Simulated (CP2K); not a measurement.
**GFN2-xTB run of GeSiH4O (SMILES [SiH3][O][GeH])**

What is the vertical ionisation energy of GeSiH4O at GFN2-xTB? 

The results are computed with CP2K 2026.2.

4 further runs of the same task are left out: 2 that didn't finish, 2 set aside as unsound or not needed. Runs told in other sessions of the task aren't counted.

## Step 1: The structure to begin with

GeSiH4O: 7 atoms, total charge 0, spin state singlet. SMILES: `[SiH3][O][GeH]`. The coordinates come from a PBE0-D4/def2-TZVP relaxation. This is one conformer, not always the lowest.

Bond lengths: Si1–O2 1.643 Å, O2–Ge3 1.789 Å, Si1–H4 1.490 Å, Si1–H5 1.485 Å, Si1–H6 1.485 Å, Ge3–H7 1.605 Å. Angles: Si1–O2–Ge3 134.1°, O2–Si1–H4 110.8°, O2–Si1–H5 109.3°, O2–Si1–H6 109.3°, O2–Ge3–H7 93.5°, H4–Si1–H5 109.1°, H4–Si1–H6 109.1°, H5–Si1–H6 109.4°.

## Step 2: A single-point energy at GFN2-xTB

Contents of mol.inp:

```
&GLOBAL
 PROJECT mol
 RUN_TYPE ENERGY
 PRINT_LEVEL MEDIUM
&END GLOBAL

&FORCE_EVAL
 METHOD Quickstep
 &DFT
  &QS
   METHOD XTB
   EPS_DEFAULT 1.0E-10
   &XTB
    GFN_TYPE TBLITE
    &TBLITE
     METHOD GFN2
    &END TBLITE
    CHECK_ATOMIC_CHARGES F
   &END XTB
  &END QS
  &POISSON
   PERIODIC NONE
   POISSON_SOLVER ANALYTIC
  &END POISSON
  &SCF
   SCF_GUESS ATOMIC
   EPS_SCF 1.0E-06
   MAX_SCF 150
   ADDED_MOS 8
   &DIAGONALIZATION
    ALGORITHM STANDARD
   &END DIAGONALIZATION
   &MIXING
    METHOD DIRECT_P_MIXING
    ALPHA 0.4
   &END MIXING
   &SMEAR ON
    METHOD FERMI_DIRAC
    ELECTRONIC_TEMPERATURE [K] 300
   &END SMEAR
  &END SCF
  &PRINT
   &MOMENTS
    PERIODIC F
    REFERENCE COM
    MAX_MOMENT 1
   &END MOMENTS
   &MO ON
    ENERGIES T
    OCCUPATION_NUMBERS T
    NDIGITS 6
    &EACH
     QS_SCF 0
    &END EACH
    ADD_LAST NUMERIC
   &END MO
   &HIRSHFELD OFF
   &END HIRSHFELD
  &END PRINT
 &END DFT
 &SUBSYS
  &CELL
   ABC 16.1 15.7 14.6
   PERIODIC NONE
  &END CELL
  &COORD
   Si    -0.741700     0.650900    -0.296500
   O      0.533500    -0.139300     0.373700
   Ge     1.261400    -1.756200     0.134200
   H     -1.409200    -0.197600    -1.323800
   H     -0.260900     1.901300    -0.937500
   H     -1.722500     0.988100     0.766400
   H      2.400800    -1.515100     1.238000
  &END COORD
  &TOPOLOGY
   &CENTER_COORDINATES
   &END CENTER_COORDINATES
  &END TOPOLOGY
 &END SUBSYS
&END FORCE_EVAL
```

The run is started by

```bash
$ OMP_NUM_THREADS=1 cp2k.psmp mol.inp > mol.out
```

Standard output:

```text
CP2K| version string:                                       CP2K version 2026.2
[...]
 GLOBAL| Method name                                                        CP2K
[...]
 GLOBAL| Run type                                                         ENERGY
[...]
                             - Atoms:                                          7
[...]
                             - Spherical basis functions:                     26
[...]
 Number of electrons:                                                         18
[...]
  *** SCF run converged in    16 steps ***
[...]
  Fermi energy:                                                -0.29666017295243
[...]
 TB_DIPOLE| Moment [Debye]         -0.82210772      -1.23529143      -1.36252347
 TB_DIPOLE| Derivative [a.u.]       0.00000000       0.00000000       0.00000000
[...]
 ENERGY| Total FORCE_EVAL ( QS ) energy [hartree]             -9.847832946876274
[...]
```

Run time: 1.2 s. Hardware: 1 thread of AMD EPYC 7R43 (Zen 3), shared host; peak memory 0.18 GiB.

## Step 3: The doublet cation at the same level

Contents of mol.inp:

```
&global
  project_name mol
  run_type ENERGY
  print_level MEDIUM
&end global

&force_eval
  method QUICKSTEP
  &dft
    charge 1
    multiplicity 2
    uks T
    &qs
      method XTB
      eps_default 1.0E-10
      &xtb
        gfn_type TBLITE
        &tblite
          method GFN2
        &end tblite
        check_atomic_charges F
      &end xtb
    &end qs
    &poisson
      periodic NONE
      poisson_solver ANALYTIC
    &end poisson
    &scf
      scf_guess ATOMIC
      eps_scf 1.0E-06
      max_scf 150
      added_mos 8
      &diagonalization
        algorithm STANDARD
      &end diagonalization
      &mixing
        method DIRECT_P_MIXING
        alpha 0.4
      &end mixing
      &smear ON
        method FERMI_DIRAC
        electronic_temperature [K] 300
        fixed_magnetic_moment 1.0
      &end smear
    &end scf
    &print
      &moments
        periodic F
        reference COM
        max_moment 1
      &end moments
      &mo ON
        energies T
        occupation_numbers T
        ndigits 6
        &each
          qs_scf 0
        &end each
        add_last NUMERIC
      &end mo
      &hirshfeld OFF
      &end hirshfeld
    &end print
  &end dft
  &subsys
    &cell
      abc [angstrom] 16.1 15.7 14.6
      periodic NONE
    &end cell
    &coord
      Si    -0.741700     0.650900    -0.296500
      O      0.533500    -0.139300     0.373700
      Ge     1.261400    -1.756200     0.134200
      H     -1.409200    -0.197600    -1.323800
      H     -0.260900     1.901300    -0.937500
      H     -1.722500     0.988100     0.766400
      H      2.400800    -1.515100     1.238000
    &end coord
    &topology
      &center_coordinates
      &end center_coordinates
    &end topology
  &end subsys
&end force_eval
```

The run is started by

```bash
$ OMP_NUM_THREADS=1 cp2k.psmp -i mol.inp > mol.out 2>&1
```

Standard output:

```text
CP2K| version string:                                       CP2K version 2026.2
[...]
 GLOBAL| Method name                                                        CP2K
[...]
 GLOBAL| Run type                                                         ENERGY
[...]
                             - Atoms:                                          7
[...]
                             - Spherical basis functions:                     26
[...]
 Number of electrons:                                                          9
[...]
  *** SCF run converged in    26 steps ***
[...]
  Fermi energy:                                                -0.56117920781001
[...]
 TB_DIPOLE| Moment [Debye]         -1.99168580       1.50652272      -0.90476578
 TB_DIPOLE| Derivative [a.u.]       0.00000000       0.00000000       0.00000000
[...]
 ENERGY| Total FORCE_EVAL ( QS ) energy [hartree]             -9.356299860875849
[...]
```

It took 1.2 s on 1 thread of AMD EPYC 7R43 (Zen 3), shared host; peak memory 0.18 GiB.

## Step 4: Outcome

Level: GFN2-xTB.

| quantity | value |
| --- | --- |
| singlet GeSiH4O: total energy | -9.84783 Eh |
| singlet GeSiH4O: dipole moment (from atomic charges alone) | 2.01 D |
| singlet GeSiH4O: HOMO energy | -10.37 eV |
| singlet GeSiH4O: LUMO energy | -7.18 eV |
| singlet GeSiH4O: HOMO–LUMO gap | 3.19 eV |
| singlet GeSiH4O: dispersion energy | -11.03 kJ/mol |
| doublet cation: total energy | -9.35630 Eh |
| doublet cation: HOMO energy (highest over α and β) | -16.33 eV |
| doublet cation: LUMO energy (lowest over α and β) | -16.20 eV |
| doublet cation: dispersion energy | -7.80 kJ/mol |
| vertical ionisation energy (to the doublet cation) | 13.375 eV |

What this shows: The vertical ionisation energy comes to 13.38 eV (308 kcal/mol). No empirical shift is applied, and without it xTB methods put this difference several eV too high. The dipole (singlet GeSiH4O) comes from point charges on the atoms alone, without atomic dipoles, so it is partial.
